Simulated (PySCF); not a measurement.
**One shape, several levels: CH5Cl2PSi (SMILES P[SiH2]C(Cl)Cl)**

Aim: a comparison of 4 runs (HF/3-21G, B3LYP/6-31G*, SVWN5/6-31+G*, PBE/aug-cc-pVDZ) of CH5Cl2PSi. 

The calculation is run with PySCF 2.14.0.

## 1. The structure to begin with

The species is CH5Cl2PSi (10 atoms), meant as a singlet with charge 0. As SMILES, `P[SiH2]C(Cl)Cl`. Geometry: relaxed at GFN2-xTB. This is one conformer, not always the lowest.

Bond lengths: P1–Si2 2.233 Å, Si2–C3 1.928 Å, C3–Cl4 1.771 Å, C3–Cl5 1.778 Å, P1–H6 1.384 Å, P1–H7 1.384 Å, Si2–H8 1.464 Å, Si2–H9 1.463 Å, C3–H10 1.089 Å. Some angles: P1–Si2–C3 104.0°, Si2–C3–Cl4 110.1°, Si2–C3–Cl5 108.6°, Cl4–C3–Cl5 109.8°, P1–Si2–H8 110.2°, P1–Si2–H9 118.8°, C3–Si2–H8 106.6°, C3–Si2–H9 105.5°, Si2–P1–H6 96.1°, Si2–P1–H7 95.0°.

## 2. Energy and gradient at HF/3-21G (run 1)

run.py reads:

```python
import pyscf.grad
from pyscf import gto, scf

system = gto.Mole()
system.atom = '''
P      0.787487     2.761117     2.583634
Si    -1.441653     0.253582     0.025455
C      0.843007    -2.478565    -0.738524
Cl    -0.712332    -4.798544    -2.583634
Cl     3.464303    -1.243421    -2.439788
H      2.234960     3.860918     0.702525
H     -0.958242     4.708555     2.571785
H     -3.570921    -0.857955     1.397320
H     -2.261813     1.238791    -2.424235
H      1.615225    -3.444498     0.905462
'''
system.basis = '3-21g'
system.unit = 'bohr'
system.max_memory = 1860
system.verbose = 3
system.build()

calc0 = scf.RHF(system)
calc0.conv_tol = 1e-10
calc0.kernel()
if not calc0.converged:
    calc0 = calc0.newton().run(calc0.mo_coeff, calc0.mo_occ)

e_tot = calc0.e_tot
print('Final energy', e_tot)
grad = calc0.Gradients().kernel()
dip = calc0.dip_moment()
pop, q = calc0.mulliken_pop()
```

Started as:

```console
OMP_NUM_THREADS=1 python run.py
```

Log:

```text
converged SCF energy = -1581.5083986216
Final energy -1581.5083986215968
[... 8 lines left out ...]
Dipole moment(X, Y, Z, Debye): -1.46976,  1.62410,  1.12685
[... 82 lines left out ...]
charge of    9H =      0.34525
```

Wall time 4.2 s (1 thread of Intel Xeon at 2.70GHz, shared host); peak memory 0.14 GiB.

## 3. Energy and forces at B3LYP/6-31G(d) (spherical functions) (run 2)

run.py reads:

```python
# P[SiH2]C(Cl)Cl
import pyscf.grad
from pyscf import gto, dft

molecule = gto.M(
    atom='''
P      0.416720     1.461120     1.367200
Si    -0.762890     0.134190     0.013470
C      0.446100    -1.311600    -0.390810
Cl    -0.376950    -2.539280    -1.367200
Cl     1.833230    -0.657990    -1.291080
H      1.182690     2.043110     0.371760
H     -0.507080     2.491660     1.360930
H     -1.889650    -0.454010     0.739430
H     -1.196900     0.655540    -1.282850
H      0.854740    -1.822750     0.479150
''',
    verbose=3,
    basis='6-31g*',
    charge=0,
    max_memory=1860,
)

ks = dft.RKS(molecule, xc='b3lyp')
ks.conv_tol = 1e-10
ks.grids.level = 5
ks.kernel()
if not ks.converged:
    ks = ks.newton().run(ks.mo_coeff, ks.mo_occ)

e_final = ks.e_tot
print('Final energy', e_final)
grad = ks.Gradients().kernel()
ks.analyze()
```

Started as:

```console
OMP_NUM_THREADS=1 python run.py
```

Log:

```text
converged SCF energy = -1592.33148417907
[... 20 lines left out ...]
MO #11  energy= -7.22277478201777  occ= 2
[... 16 lines left out ...]
MO #28  energy= -0.45221278893265  occ= 2
[... 16 lines left out ...]
MO #45  energy= 0.101829521449865  occ= 0
[... 16 lines left out ...]
MO #62  energy= 0.504270075247643  occ= 0
[... 16 lines left out ...]
MO #79  energy= 0.886267658888729  occ= 0
[... 16 lines left out ...]
MO #96  energy= 2.18517833990578   occ= 0
[... 11 lines left out ...]
Dipole moment(X, Y, Z, Debye): -0.90526,  1.28415,  1.00984
```

Wall time 57 s (1 thread of Intel Xeon at 2.70GHz, shared host); peak memory 0.95 GiB.

## 4. Energy and gradient at SVWN5/6-31+G(d) (spherical functions) (run 3)

input.py reads:

```python
# P[SiH2]C(Cl)Cl
from pyscf import gto, dft

system = gto.M(
    atom='''
P        0.416720       1.461120       1.367200
Si      -0.762890       0.134190       0.013470
C        0.446100      -1.311600      -0.390810
Cl      -0.376950      -2.539280      -1.367200
Cl       1.833230      -0.657990      -1.291080
H        1.182690       2.043110       0.371760
H       -0.507080       2.491660       1.360930
H       -1.889650      -0.454010       0.739430
H       -1.196900       0.655540      -1.282850
H        0.854740      -1.822750       0.479150
''',
    spin=0,
    basis='6-31+g*',
    max_memory=1860,
    verbose=4,
)

myscf = dft.RKS(system, xc='svwn')
myscf.conv_tol = 1e-10
myscf.grids.level = 5
myscf.kernel()
if not myscf.converged:
    myscf = myscf.newton().run(myscf.mo_coeff, myscf.mo_occ)

e_final = myscf.e_tot
print('E(%s) = %.9f' % ('SVWN5', e_final))
grad = myscf.nuc_grad_method().kernel()
myscf.analyze()
```

Started as:

```console
OMP_NUM_THREADS=1 python input.py
```

Log:

```text
PySCF version 2.14.0

[... 115 lines left out ...]
MO #11  energy= -7.00565070856641  occ= 2
[... 20 lines left out ...]
MO #32  energy= -0.320409740427197 occ= 2
[... 20 lines left out ...]
MO #53  energy= 0.0749094647182225 occ= 0
[... 20 lines left out ...]
MO #74  energy= 0.448354418304109  occ= 0
[... 20 lines left out ...]
MO #95  energy= 0.771692057498155  occ= 0
[... 20 lines left out ...]
MO #116 energy= 2.1356068667393    occ= 0
[... 129 lines left out ...]
Dipole moment(X, Y, Z, Debye): -0.86476,  1.31336,  0.97435
```

Run time: 56 s. Hardware: 1 thread of Intel Xeon at 2.70GHz, shared host; peak memory 0.69 GiB.

## 5. Energy and gradient at PBE/aug-cc-pVDZ (run 4)

run.py reads:

```python
import pyscf.grad
from pyscf import gto, dft

mol = gto.Mole()
mol.atom = [
    ('P', (0.416720, 1.461120, 1.367200)),
    ('Si', (-0.762890, 0.134190, 0.013470)),
    ('C', (0.446100, -1.311600, -0.390810)),
    ('Cl', (-0.376950, -2.539280, -1.367200)),
    ('Cl', (1.833230, -0.657990, -1.291080)),
    ('H', (1.182690, 2.043110, 0.371760)),
    ('H', (-0.507080, 2.491660, 1.360930)),
    ('H', (-1.889650, -0.454010, 0.739430)),
    ('H', (-1.196900, 0.655540, -1.282850)),
    ('H', (0.854740, -1.822750, 0.479150)),
]
mol.basis = 'aug-cc-pvdz'
mol.spin = 0
mol.verbose = 4
mol.max_memory = 1860
mol.build()

calc0 = dft.RKS(mol)
calc0.xc = 'pbe'
calc0.grids.level = 5
calc0.conv_tol = 1e-10
calc0.kernel()
if not calc0.converged:
    calc0 = calc0.newton().run(calc0.mo_coeff, calc0.mo_occ)

energy = calc0.e_tot
print('Final energy', energy)
grad = calc0.Gradients().kernel()
dip = calc0.dip_moment()
pop, q = calc0.mulliken_pop()
```

Started as:

```console
OMP_NUM_THREADS=1 python run.py
```

Log:

```text
PySCF version 2.14.0

[... 83 lines left out ...]
converged SCF energy = -1591.62496090012
Final energy -1591.6249609001186
[... 12 lines left out ...]
Dipole moment(X, Y, Z, Debye): -0.68885,  1.09248,  0.96961
[... 187 lines left out ...]
charge of    9H =     -0.10813
```

It took 2.9 min on 1 thread of Intel Xeon at 2.70GHz, shared host; peak memory 2.4 GiB.

## 6. Overview of the runs

| run | level | integration grid | energy (Eh) | dipole moment (D) | HOMO energy (eV) | LUMO energy (eV) | wall time |
| --- | --- | --- | --- | --- | --- | --- | --- |
| 1 | HF/3-21G | – | -1581.508399 | 2.46 | -10.50 | 3.06 | 4.2 s |
| 2 | B3LYP/6-31G* (spherical functions) | 5 | -1592.331484 | 1.87 | -7.53 | -0.52 | 57 s |
| 3 | SVWN5/6-31+G* (spherical functions) | 5 | -1586.494657 | 1.85 | -6.81 | -1.74 | 56 s |
| 4 | PBE/aug-cc-pVDZ | 5 | -1591.624961 | 1.61 | -6.74 | -1.53 | 2.9 min |

## 7. Outcome

| quantity | value |
| --- | --- |
| run 4: total energy | -1591.62496 Eh |
| run 4: dipole moment | 1.61 D |
| run 4: HOMO energy | -6.74 eV |
| run 4: LUMO energy | -1.53 eV |
| run 4: HOMO–LUMO gap | 5.21 eV |
| run 4: largest force on an atom | 1.772 eV/Å |

In words: The dipole moment (its size) runs from 1.61 D (PBE/aug-cc-pVDZ) to 2.46 D (HF/3-21G). The two ends differ in method and basis. The HOMO–LUMO gap runs from 5.07 eV (SVWN5/6-31+G*) to 13.56 eV (HF/3-21G). Totals of different functionals can't be ranked against each other. All runs together took 4.9 min, the longest 2.9 min.
